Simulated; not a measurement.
## FSr (charge +1): a ladder of methods at one geometry, step by step

Program: the DFT code, driven from Python.

Contents of `fsr.xyz`:
```text
2

Sr    0.00000    0.00000    0.00000
F     0.00000    0.00000    2.42500
```

Notebook, run cell by cell (the value of a cell's last expression is shown):

```python
from pathlib import Path

import dft as az
import numpy as np
```

```python
SETTINGS = {
    'basis': 'def2-SVP',
    'net_charge': 1,
}
```

```python
fsr = az.Crystal.molecule_from_extxyz('fsr.xyz')

calc = fsr.calculation().basis(gaussian=SETTINGS['basis']).charge(SETTINGS['net_charge'])

print('functional    E (Ha)        dipole (D)   HOMO (eV)  LUMO (eV)')
for name in ['blyp', 'lda', 'revpbe', 'pbe']:
    data = calc.functional(name).forces().orbitals().run(threads=1, pin='off', runs_dir='runs').report
    lines = Path(data['orbitals_path']).read_text().splitlines()
    field_of = lambda key: [line.split('=')[1].strip() for line in lines if line.startswith(key)]
    orbitals = [(27.211386 * float(e), s, float(n)) for e, s, n in zip(field_of('Ene='), field_of('Spin='), field_of('Occup='))]
    homo = max(e for e, _, n in orbitals if n > 0.5)
    lumo = min(e for e, _, n in orbitals if n < 0.5)
    dipole = 4.803205 * np.linalg.norm(data['charge_distribution']['dipole_moment_e_ang'])
    print(f'{name:10s} {data["free_energy_ev"] / 27.211386246:14.6f} {dipole:9.3f} {homo:11.3f} {lumo:10.3f}')
```

    functional    E (Ha)        dipole (D)   HOMO (eV)  LUMO (eV)
    blyp          -130.249680     8.978     -10.646     -8.116
    lda           -129.532471     9.003     -10.925     -8.009
    revpbe        -130.283248     9.080     -10.609     -8.009
    pbe           -130.190955     9.040     -10.693     -8.004

Reading the output:
- Total energies depend on the basis set; only differences at equal settings carry meaning.
- The geometry is a force-field or estimated start, not a minimum of this method, and the basis set is short of its limit. A lower total doesn't mark the better method: functionals have no common bound, and MP2 and coupled cluster aren't variational.
- def2 sets replace the cores of elements past krypton by effective core potentials.
- An ion's dipole depends on the origin; the program takes it about the centre of nuclear charge.
- Levels such as HOMO and LUMO are orbital energies: with these approximate functionals they aren't the ionisation energy and electron affinity, and their gap isn't the fundamental gap.
- The spin state was assumed, and another may lie lower.
- Hardware and time: 2.8 s on 1 thread of Intel(R) Xeon(R) Platinum 8488C (Sapphire Rapids), with other jobs on the host, peak memory 0.17 GiB.
